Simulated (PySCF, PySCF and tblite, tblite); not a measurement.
# C6H10O2: conformers and averaged spectra, part 2 of 4

PySCF and tblite. Atoms count from 0. Earlier steps stand in the parts before.

## Step 8: Shieldings, conformer 1: PBE0/pcSseg-1

The job: settings as JSON, then the geometry in Å.

```
{"job": {"xc": "PBE0", "basis": "pcSseg-1", "kind": "nmr", "pop": true}, "charge": 0, "multiplicity": 1}
O     -3.259990    -0.295227    -0.245530
C     -2.473133     0.610605    -0.266250
C     -1.015395     0.475761     0.112381
C     -0.398615    -0.852268    -0.303681
C      1.082735    -0.867303     0.055746
C      1.766748     0.382294    -0.491289
C      1.010913     1.630207    -0.062824
O     -0.343227     1.574375    -0.440859
H     -2.761520     1.654242    -0.553958
H     -0.988713     0.543181     1.227110
H     -0.525876    -0.965266    -1.393539
H     -0.954580    -1.672940     0.172935
H      1.191521    -0.891813     1.155392
H      1.566982    -1.779401    -0.326552
H      1.785993     0.343430    -1.593726
H      2.812850     0.446776    -0.151154
H      1.085925     1.755148     1.038695
H      1.428824     2.534576    -0.528624
```

Output:

```text
coarse grid: 14888 points
cycle   1  E = -384.3781590679  dE =  1.186e+00  |g| = 8.924e-01  |ddm| = 3.712e+00
cycle   2  E = -383.9826537026  dE =  3.955e-01  |g| = 1.698e+00  |ddm| = 2.267e+00
cycle   3  E = -384.5266850042  dE = -5.440e-01  |g| = 1.964e-01  |ddm| = 1.711e+00
cycle   4  E = -384.5333132711  dE = -6.628e-03  |g| = 9.219e-02  |ddm| = 2.351e-01
cycle   5  E = -384.5347706804  dE = -1.457e-03  |g| = 1.900e-02  |ddm| = 8.291e-02
cycle   6  E = -384.5348359127  dE = -6.523e-05  |g| = 6.911e-03  |ddm| = 1.825e-02
cycle   7  E = -384.5348455202  dE = -9.607e-06  |g| = 1.425e-03  |ddm| = 6.077e-03
final grid: 143384 points
cycle   8  E = -384.6053197221  dE = -2.862e-05  |g| = 1.597e-02  |ddm| = 3.765e-02
cycle   9  E = -384.6052197881  dE =  9.993e-05  |g| = 2.820e-02  |ddm| = 3.187e-02
cycle  10  E = -384.6053671846  dE = -1.474e-04  |g| = 3.167e-03  |ddm| = 2.130e-02
cycle  11  E = -384.6053691192  dE = -1.935e-06  |g| = 3.933e-04  |ddm| = 2.439e-03
cycle  12  E = -384.6053691429  dE = -2.370e-08  |g| = 1.754e-04  |ddm| = 5.038e-04
cycle  13  E = -384.6053691490  dE = -6.042e-09  |g| = 4.149e-05  |ddm| = 1.971e-04
cycle  14  E = -384.6053691493  dE = -3.475e-10  |g| = 8.257e-06  |ddm| = 4.482e-05
converged SCF energy = -384.6053691493

GIAO shielding tensors (ppm)
atom      isotropic    diamagn.    paramagn.     s11        s22        s33       span
  0 O     -352.927     397.876    -750.803   -999.134   -445.559    385.911   1385.045
  1 C      -25.700     245.854    -271.553   -112.083    -40.784     75.768    187.852
  2 C      101.412     249.815    -148.403     91.048     99.591    113.597     22.550
  3 C      156.696     248.824     -92.128    151.789    154.158    164.140     12.350
  4 C      159.183     246.633     -87.449    154.564    159.931    163.055      8.491
  5 C      156.307     248.576     -92.270    147.723    156.965    164.232     16.509
  6 C      114.097     243.762    -129.664     90.723     99.255    152.313     61.590
  7 O      278.466     397.604    -119.138    236.525    284.747    314.125     77.600
  8 H       21.435      26.515      -5.081     18.643     20.397     25.263      6.620
  9 H       28.061      31.596      -3.535     23.804     28.192     32.187      8.383
 10 H       30.228      31.642      -1.414     26.972     28.476     35.234      8.262
 11 H       29.490      31.544      -2.054     24.549     27.740     36.180     11.631
 12 H       29.980      30.961      -0.981     26.343     28.103     35.495      9.152
 13 H       29.495      29.829      -0.334     24.681     27.276     36.527     11.846
 14 H       29.763      30.045      -0.282     26.107     27.802     35.379      9.272
 15 H       30.092      29.075       1.017     25.941     27.542     36.793     10.852
 16 H       27.903      29.582      -1.679     23.210     27.479     33.019      9.808
 17 H       27.243      28.095      -0.852     22.716     26.424     32.588      9.872
```

It took 27 s on 1 thread of Arm Neoverse V1, shared host; peak memory 1.1 GiB.

In short: HOMO -7.45 eV, LUMO -0.79 eV; dipole 3.13 D.

## Step 9: Single-point energy, conformer 1: PBE0/def2-TZVP

Changed since step 8:

```diff
@@ -1,2 +1,2 @@
-{"job": {"xc": "PBE0", "basis": "pcSseg-1", "kind": "nmr", "pop": true}, "charge": 0, "multiplicity": 1}
+{"job": {"xc": "PBE0", "basis": "def2-TZVP", "kind": "sp"}, "charge": 0, "multiplicity": 1}
 O     -3.259990    -0.295227    -0.245530
```

Output:

```text
coarse grid: 14888 points
cycle   1  E = -384.6407258475  dE =  1.177e+00  |g| = 9.155e-01  |ddm| = 3.108e+00
cycle   2  E = -384.2103983163  dE =  4.303e-01  |g| = 1.767e+00  |ddm| = 2.953e+00
cycle   3  E = -384.7954160627  dE = -5.850e-01  |g| = 2.031e-01  |ddm| = 2.323e+00
cycle   4  E = -384.8021707767  dE = -6.755e-03  |g| = 1.033e-01  |ddm| = 2.583e-01
cycle   5  E = -384.8040147633  dE = -1.844e-03  |g| = 2.206e-02  |ddm| = 1.028e-01
cycle   6  E = -384.8041023452  dE = -8.758e-05  |g| = 7.424e-03  |ddm| = 2.224e-02
cycle   7  E = -384.8041133048  dE = -1.096e-05  |g| = 1.628e-03  |ddm| = 7.430e-03
cycle   8  E = -384.8041138307  dE = -5.259e-07  |g| = 5.078e-04  |ddm| = 2.676e-03
final grid: 143384 points
cycle   9  E = -384.7919558277  dE = -9.189e-05  |g| = 1.359e-02  |ddm| = 1.063e-01
cycle  10  E = -384.7918890049  dE =  6.682e-05  |g| = 2.341e-02  |ddm| = 2.439e-02
cycle  11  E = -384.7919892357  dE = -1.002e-04  |g| = 2.870e-03  |ddm| = 1.606e-02
cycle  12  E = -384.7919907242  dE = -1.488e-06  |g| = 6.455e-04  |ddm| = 2.870e-03
cycle  13  E = -384.7919907928  dE = -6.854e-08  |g| = 2.097e-04  |ddm| = 7.131e-04
cycle  14  E = -384.7919908011  dE = -8.354e-09  |g| = 6.294e-05  |ddm| = 2.782e-04
cycle  15  E = -384.7919908020  dE = -8.332e-10  |g| = 1.196e-05  |ddm| = 6.844e-05
converged SCF energy = -384.7919908020
```

Wall time 29 s (1 thread of Arm Neoverse V1, shared host); peak memory 1.1 GiB.

Key values: HOMO -7.44 eV, LUMO -0.84 eV; dipole 3.10 D.

## Step 10: Shieldings, conformer 2: PBE0/pcSseg-1

The job: settings as JSON, then the geometry in Å.

```
{"job": {"xc": "PBE0", "basis": "pcSseg-1", "kind": "nmr", "pop": false}, "charge": 0, "multiplicity": 1}
O      2.210228    -0.012933     1.727443
C      1.848939     0.644670     0.790000
C      1.210216     0.080605    -0.471438
C      0.497125    -1.245553    -0.239961
C     -0.834583    -1.029127     0.470999
C     -1.639084     0.049151    -0.245756
C     -0.798678     1.304390    -0.397944
O      0.405759     1.053629    -1.088827
H      1.996981     1.756821     0.750136
H      2.063201    -0.074103    -1.159534
H      1.159283    -1.899981     0.346254
H      0.327626    -1.724275    -1.217862
H     -1.398418    -1.973186     0.526194
H     -0.646728    -0.716796     1.513413
H     -2.565443     0.288175     0.301023
H     -1.934695    -0.304345    -1.248645
H     -1.324679     2.079686    -0.973705
H     -0.585813     1.729491     0.606553
```

Output:

```text
coarse grid: 14888 points
cycle   1  E = -384.3754684794  dE =  1.177e+00  |g| = 8.962e-01  |ddm| = 3.703e+00
cycle   2  E = -383.9685768737  dE =  4.069e-01  |g| = 1.717e+00  |ddm| = 2.191e+00
cycle   3  E = -384.5247684610  dE = -5.562e-01  |g| = 1.973e-01  |ddm| = 1.636e+00
cycle   4  E = -384.5314591580  dE = -6.691e-03  |g| = 9.347e-02  |ddm| = 2.369e-01
cycle   5  E = -384.5329627565  dE = -1.504e-03  |g| = 1.870e-02  |ddm| = 8.371e-02
cycle   6  E = -384.5330248012  dE = -6.204e-05  |g| = 7.332e-03  |ddm| = 1.844e-02
cycle   7  E = -384.5330356900  dE = -1.089e-05  |g| = 1.398e-03  |ddm| = 6.587e-03
cycle   8  E = -384.5330360641  dE = -3.741e-07  |g| = 4.284e-04  |ddm| = 1.912e-03
final grid: 143384 points
cycle   9  E = -384.6037638822  dE = -3.000e-05  |g| = 1.437e-02  |ddm| = 3.187e-02
cycle  10  E = -384.6036877354  dE =  7.615e-05  |g| = 2.492e-02  |ddm| = 2.716e-02
cycle  11  E = -384.6038020379  dE = -1.143e-04  |g| = 2.813e-03  |ddm| = 1.803e-02
cycle  12  E = -384.6038035410  dE = -1.503e-06  |g| = 3.954e-04  |ddm| = 2.228e-03
cycle  13  E = -384.6038035650  dE = -2.396e-08  |g| = 1.652e-04  |ddm| = 4.711e-04
cycle  14  E = -384.6038035704  dE = -5.406e-09  |g| = 3.872e-05  |ddm| = 1.851e-04
cycle  15  E = -384.6038035707  dE = -3.115e-10  |g| = 5.772e-06  |ddm| = 4.133e-05
converged SCF energy = -384.6038035707

GIAO shielding tensors (ppm)
atom      isotropic    diamagn.    paramagn.     s11        s22        s33       span
  0 O     -382.318     399.492    -781.810  -1052.260   -464.232    369.538   1421.798
  1 C      -30.943     249.431    -280.374   -120.645    -49.883     77.699    198.344
  2 C      102.764     249.308    -146.544     93.024     99.508    115.760     22.736
  3 C      160.224     248.665     -88.442    152.623    162.254    165.794     13.172
  4 C      162.587     246.901     -84.314    155.374    163.394    168.992     13.618
  5 C      156.781     248.407     -91.626    147.378    157.300    165.666     18.288
  6 C      116.968     245.030    -128.062     94.724    103.547    152.632     57.907
  7 O      287.788     396.711    -108.923    248.949    294.070    320.346     71.396
  8 H       21.061      27.697      -6.636     17.573     20.434     25.176      7.602
  9 H       27.651      29.800      -2.149     22.999     27.766     32.187      9.188
 10 H       29.218      30.589      -1.371     25.495     26.523     35.636     10.141
 11 H       29.900      30.656      -0.756     26.241     27.681     35.778      9.536
 12 H       29.858      29.618       0.239     25.082     27.471     37.021     11.939
 13 H       30.020      30.965      -0.944     26.307     28.749     35.005      8.698
 14 H       30.172      29.436       0.736     26.009     27.563     36.945     10.936
 15 H       29.750      30.006      -0.256     26.157     27.807     35.286      9.129
 16 H       27.380      28.711      -1.331     22.739     26.651     32.750     10.011
 17 H       27.861      30.335      -2.474     22.969     27.695     32.918      9.948
```

Wall time 26 s (1 thread of Arm Neoverse V1, shared host); peak memory 1.1 GiB.

This run: HOMO -7.14 eV, LUMO -0.92 eV; dipole 1.90 D.

## Step 11: Single-point energy, conformer 2: PBE0/def2-TZVP

Changed since step 10:

```diff
@@ -1,2 +1,2 @@
-{"job": {"xc": "PBE0", "basis": "pcSseg-1", "kind": "nmr", "pop": false}, "charge": 0, "multiplicity": 1}
+{"job": {"xc": "PBE0", "basis": "def2-TZVP", "kind": "sp"}, "charge": 0, "multiplicity": 1}
 O      2.210228    -0.012933     1.727443
```

Output:

```text
coarse grid: 14888 points
cycle   1  E = -384.6376896544  dE =  1.168e+00  |g| = 9.192e-01  |ddm| = 3.144e+00
cycle   2  E = -384.1966512425  dE =  4.410e-01  |g| = 1.785e+00  |ddm| = 3.715e+00
cycle   3  E = -384.7930041586  dE = -5.964e-01  |g| = 2.054e-01  |ddm| = 2.982e+00
cycle   4  E = -384.7999333197  dE = -6.929e-03  |g| = 1.043e-01  |ddm| = 2.717e-01
cycle   5  E = -384.8018203730  dE = -1.887e-03  |g| = 2.143e-02  |ddm| = 1.056e-01
cycle   6  E = -384.8019013259  dE = -8.095e-05  |g| = 7.863e-03  |ddm| = 2.078e-02
cycle   7  E = -384.8019137546  dE = -1.243e-05  |g| = 1.606e-03  |ddm| = 8.253e-03
cycle   8  E = -384.8019142687  dE = -5.140e-07  |g| = 4.813e-04  |ddm| = 3.245e-03
final grid: 143384 points
cycle   9  E = -384.7898444246  dE = -8.401e-05  |g| = 1.376e-02  |ddm| = 1.162e-01
cycle  10  E = -384.7897772283  dE =  6.720e-05  |g| = 2.358e-02  |ddm| = 2.735e-02
cycle  11  E = -384.7898784487  dE = -1.012e-04  |g| = 2.777e-03  |ddm| = 1.822e-02
cycle  12  E = -384.7898798316  dE = -1.383e-06  |g| = 6.541e-04  |ddm| = 3.095e-03
cycle  13  E = -384.7898799023  dE = -7.072e-08  |g| = 1.993e-04  |ddm| = 6.984e-04
cycle  14  E = -384.7898799099  dE = -7.543e-09  |g| = 6.332e-05  |ddm| = 2.748e-04
cycle  15  E = -384.7898799107  dE = -8.548e-10  |g| = 8.104e-06  |ddm| = 7.232e-05
converged SCF energy = -384.7898799107
```

Run time: 31 s. Hardware: 1 thread of Arm Neoverse V1, shared host; peak memory 1.1 GiB.

Key values: HOMO -7.13 eV, LUMO -0.94 eV; dipole 1.93 D.

## Step 12: Shieldings, conformer 3: PBE0/pcSseg-1

The job: settings as JSON, then the geometry in Å.

```
{"job": {"xc": "PBE0", "basis": "pcSseg-1", "kind": "nmr", "pop": false}, "charge": 0, "multiplicity": 1}
O      2.788590    -0.898174     0.019750
C      2.127409     0.102016    -0.018316
C      0.922705     0.397126     0.855897
C     -0.312423     0.705982    -0.000122
C     -0.900403    -0.577454    -0.576324
C     -1.123408    -1.588339     0.543223
C      0.163217    -1.798016     1.323228
O      0.681103    -0.579077     1.820954
H      2.374158     0.936698    -0.731409
H      1.202050     1.315187     1.407758
H     -0.053686     1.425462    -0.794479
H     -1.056880     1.197762     0.646584
H     -1.840015    -0.362025    -1.108846
H     -0.208010    -1.004829    -1.324450
H     -1.474471    -2.553293     0.143818
H     -1.905879    -1.215331     1.226714
H     -0.006353    -2.430054     2.206851
H      0.917850    -2.300302     0.692991
```

Output:

```text
coarse grid: 14888 points
cycle   1  E = -384.3669531716  dE =  1.190e+00  |g| = 9.118e-01  |ddm| = 3.701e+00
cycle   2  E = -383.8841777716  dE =  4.828e-01  |g| = 1.830e+00  |ddm| = 2.456e+00
cycle   3  E = -384.5236695647  dE = -6.395e-01  |g| = 1.896e-01  |ddm| = 1.866e+00
cycle   4  E = -384.5296943204  dE = -6.025e-03  |g| = 9.886e-02  |ddm| = 2.265e-01
cycle   5  E = -384.5314485718  dE = -1.754e-03  |g| = 1.904e-02  |ddm| = 8.726e-02
cycle   6  E = -384.5315109500  dE = -6.238e-05  |g| = 7.476e-03  |ddm| = 1.960e-02
cycle   7  E = -384.5315220404  dE = -1.109e-05  |g| = 1.434e-03  |ddm| = 6.520e-03
cycle   8  E = -384.5315224335  dE = -3.931e-07  |g| = 4.518e-04  |ddm| = 1.912e-03
final grid: 143384 points
cycle   9  E = -384.6015212219  dE = -2.522e-05  |g| = 1.415e-02  |ddm| = 2.856e-02
cycle  10  E = -384.6014396485  dE =  8.157e-05  |g| = 2.527e-02  |ddm| = 2.665e-02
cycle  11  E = -384.6015582484  dE = -1.186e-04  |g| = 2.893e-03  |ddm| = 1.837e-02
cycle  12  E = -384.6015598784  dE = -1.630e-06  |g| = 3.405e-04  |ddm| = 2.186e-03
cycle  13  E = -384.6015598960  dE = -1.762e-08  |g| = 1.556e-04  |ddm| = 4.588e-04
cycle  14  E = -384.6015599006  dE = -4.637e-09  |g| = 3.616e-05  |ddm| = 1.702e-04
cycle  15  E = -384.6015599009  dE = -2.658e-10  |g| = 6.644e-06  |ddm| = 4.003e-05
converged SCF energy = -384.6015599009

GIAO shielding tensors (ppm)
atom      isotropic    diamagn.    paramagn.     s11        s22        s33       span
  0 O     -366.359     397.138    -763.496  -1004.617   -464.825    370.366   1374.983
  1 C      -22.510     250.490    -273.000   -123.014    -23.316     78.798    201.812
  2 C      103.712     248.379    -144.667     75.827     97.368    137.941     62.114
  3 C      159.691     249.518     -89.827    153.734    160.630    164.710     10.976
  4 C      162.019     247.337     -85.318    156.305    163.003    166.749     10.443
  5 C      156.817     248.241     -91.424    148.760    156.786    164.906     16.146
  6 C      120.524     243.930    -123.406    100.421    105.932    155.219     54.798
  7 O      294.118     395.404    -101.286    249.961    291.007    341.386     91.425
  8 H       21.639      28.136      -6.497     19.254     20.471     25.192      5.937
  9 H       27.353      29.996      -2.643     22.482     27.448     32.129      9.646
 10 H       29.520      31.577      -2.057     25.451     27.318     35.791     10.340
 11 H       29.621      31.497      -1.876     25.983     27.414     35.466      9.482
 12 H       29.741      30.256      -0.514     24.922     27.501     36.801     11.878
 13 H       30.123      31.192      -1.069     26.978     28.306     35.085      8.107
 14 H       30.116      29.018       1.098     26.212     27.327     36.808     10.597
 15 H       29.766      29.853      -0.087     25.985     27.898     35.414      9.428
 16 H       27.687      27.765      -0.079     23.268     26.530     33.262      9.994
 17 H       27.017      29.712      -2.695     21.828     27.221     32.004     10.176
```

Run time: 26 s. Hardware: 1 thread of Arm Neoverse V1, shared host; peak memory 1.3 GiB.

This run: HOMO -6.97 eV, LUMO -0.76 eV; dipole 2.99 D.

## Step 13: Single-point energy, conformer 3: PBE0/def2-TZVP

Changed since step 12:

```diff
@@ -1,2 +1,2 @@
-{"job": {"xc": "PBE0", "basis": "pcSseg-1", "kind": "nmr", "pop": false}, "charge": 0, "multiplicity": 1}
+{"job": {"xc": "PBE0", "basis": "def2-TZVP", "kind": "sp"}, "charge": 0, "multiplicity": 1}
 O      2.788590    -0.898174     0.019750
```

Output:

```text
coarse grid: 14888 points
cycle   1  E = -384.6296696483  dE =  1.180e+00  |g| = 9.352e-01  |ddm| = 3.130e+00
cycle   2  E = -384.1031638012  dE =  5.265e-01  |g| = 1.906e+00  |ddm| = 4.224e+00
cycle   3  E = -384.7923640585  dE = -6.892e-01  |g| = 1.985e-01  |ddm| = 3.505e+00
cycle   4  E = -384.7986783047  dE = -6.314e-03  |g| = 1.095e-01  |ddm| = 2.566e-01
cycle   5  E = -384.8008382567  dE = -2.160e-03  |g| = 2.222e-02  |ddm| = 1.070e-01
cycle   6  E = -384.8009251104  dE = -8.685e-05  |g| = 7.974e-03  |ddm| = 2.225e-02
cycle   7  E = -384.8009375284  dE = -1.242e-05  |g| = 1.646e-03  |ddm| = 7.740e-03
cycle   8  E = -384.8009380683  dE = -5.399e-07  |g| = 5.114e-04  |ddm| = 2.837e-03
final grid: 143384 points
cycle   9  E = -384.7880847216  dE = -7.542e-05  |g| = 1.336e-02  |ddm| = 1.029e-01
cycle  10  E = -384.7880125383  dE =  7.218e-05  |g| = 2.379e-02  |ddm| = 2.292e-02
cycle  11  E = -384.7881167640  dE = -1.042e-04  |g| = 2.844e-03  |ddm| = 1.758e-02
cycle  12  E = -384.7881182756  dE = -1.512e-06  |g| = 5.477e-04  |ddm| = 3.026e-03
cycle  13  E = -384.7881183256  dE = -5.001e-08  |g| = 1.791e-04  |ddm| = 5.595e-04
cycle  14  E = -384.7881183314  dE = -5.830e-09  |g| = 6.036e-05  |ddm| = 2.490e-04
cycle  15  E = -384.7881183322  dE = -7.498e-10  |g| = 8.419e-06  |ddm| = 6.713e-05
converged SCF energy = -384.7881183322
```

Wall time 30 s (1 thread of Arm Neoverse V1, shared host); peak memory 1.1 GiB.

Key values: HOMO -6.98 eV, LUMO -0.79 eV; dipole 2.98 D.

## Step 14: Shieldings, conformer 4: PBE0/pcSseg-1

The job: settings as JSON, then the geometry in Å.

```
{"job": {"xc": "PBE0", "basis": "pcSseg-1", "kind": "nmr", "pop": false}, "charge": 0, "multiplicity": 1}
O      3.227426    -1.128848    -0.219642
C      2.547921    -0.160325    -0.040007
C      1.068536    -0.175521     0.256456
C      0.297905     0.621799    -0.801094
C     -1.197965     0.552784    -0.513931
C     -1.628884    -0.898022    -0.328217
C     -0.737726    -1.582401     0.695689
O      0.621244    -1.489696     0.347743
H      2.973345     0.878664    -0.092634
H      0.945583     0.349187     1.235010
H      0.512178     0.176843    -1.787870
H      0.653035     1.664587    -0.824954
H     -1.416356     1.121086     0.408308
H     -1.769109     1.034485    -1.322839
H     -1.543259    -1.437661    -1.286774
H     -2.682063    -0.962699    -0.011181
H     -0.902719    -1.131981     1.698105
H     -0.965360    -2.655292     0.773932
```

Output:

```text
coarse grid: 14888 points
cycle   1  E = -384.3609756895  dE =  1.216e+00  |g| = 9.196e-01  |ddm| = 3.713e+00
cycle   2  E = -383.8515805748  dE =  5.094e-01  |g| = 1.865e+00  |ddm| = 2.874e+00
cycle   3  E = -384.5226790845  dE = -6.711e-01  |g| = 1.844e-01  |ddm| = 2.238e+00
cycle   4  E = -384.5282183641  dE = -5.539e-03  |g| = 1.012e-01  |ddm| = 2.212e-01
cycle   5  E = -384.5300719167  dE = -1.854e-03  |g| = 1.960e-02  |ddm| = 8.914e-02
cycle   6  E = -384.5301384807  dE = -6.656e-05  |g| = 7.522e-03  |ddm| = 2.033e-02
cycle   7  E = -384.5301494754  dE = -1.099e-05  |g| = 1.576e-03  |ddm| = 6.296e-03
cycle   8  E = -384.5301499604  dE = -4.850e-07  |g| = 4.988e-04  |ddm| = 2.364e-03
final grid: 143384 points
cycle   9  E = -384.6007413710  dE = -3.838e-05  |g| = 1.424e-02  |ddm| = 3.561e-02
cycle  10  E = -384.6006583508  dE =  8.302e-05  |g| = 2.550e-02  |ddm| = 2.789e-02
cycle  11  E = -384.6007787744  dE = -1.204e-04  |g| = 2.928e-03  |ddm| = 1.986e-02
cycle  12  E = -384.6007804534  dE = -1.679e-06  |g| = 4.372e-04  |ddm| = 2.459e-03
cycle  13  E = -384.6007804855  dE = -3.213e-08  |g| = 1.646e-04  |ddm| = 5.674e-04
cycle  14  E = -384.6007804907  dE = -5.167e-09  |g| = 4.554e-05  |ddm| = 1.834e-04
cycle  15  E = -384.6007804911  dE = -4.085e-10  |g| = 1.114e-05  |ddm| = 5.121e-05
converged SCF energy = -384.6007804911

GIAO shielding tensors (ppm)
atom      isotropic    diamagn.    paramagn.     s11        s22        s33       span
  0 O     -353.984     394.038    -748.022   -998.130   -455.560    391.737   1389.867
  1 C      -14.094     246.605    -260.700   -115.329     -7.713     80.759    196.088
  2 C      100.236     248.539    -148.304     69.300    100.012    131.394     62.093
  3 C      157.603     250.176     -92.572    148.635    157.047    167.127     18.492
  4 C      158.265     246.398     -88.134    154.382    157.630    162.781      8.398
  5 C      156.956     248.566     -91.610    148.167    157.345    165.355     17.188
  6 C      115.576     244.227    -128.652     91.938    101.444    153.345     61.407
  7 O      276.591     395.978    -119.388    225.386    277.310    327.076    101.690
  8 H       21.854      26.350      -4.496     19.728     20.398     25.437      5.709
  9 H       27.875      31.297      -3.422     22.704     28.247     32.674      9.969
 10 H       30.182      31.338      -1.156     26.911     28.128     35.507      8.597
 11 H       29.713      31.251      -1.538     25.872     27.089     36.178     10.306
 12 H       29.906      30.822      -0.916     26.228     27.990     35.501      9.273
 13 H       29.410      29.643      -0.234     24.701     27.109     36.419     11.718
 14 H       29.801      29.983      -0.183     26.192     27.652     35.559      9.367
 15 H       30.096      29.070       1.026     25.903     27.529     36.855     10.952
 16 H       28.067      29.718      -1.651     23.397     27.380     33.424     10.026
 17 H       27.263      28.216      -0.953     22.538     26.512     32.740     10.202
```

Run time: 25 s. Hardware: 1 thread of Arm Neoverse V1, shared host; peak memory 1.1 GiB.

This run: HOMO -7.32 eV, LUMO -0.58 eV; dipole 4.16 D.

(Continued in part 3 of 4.)
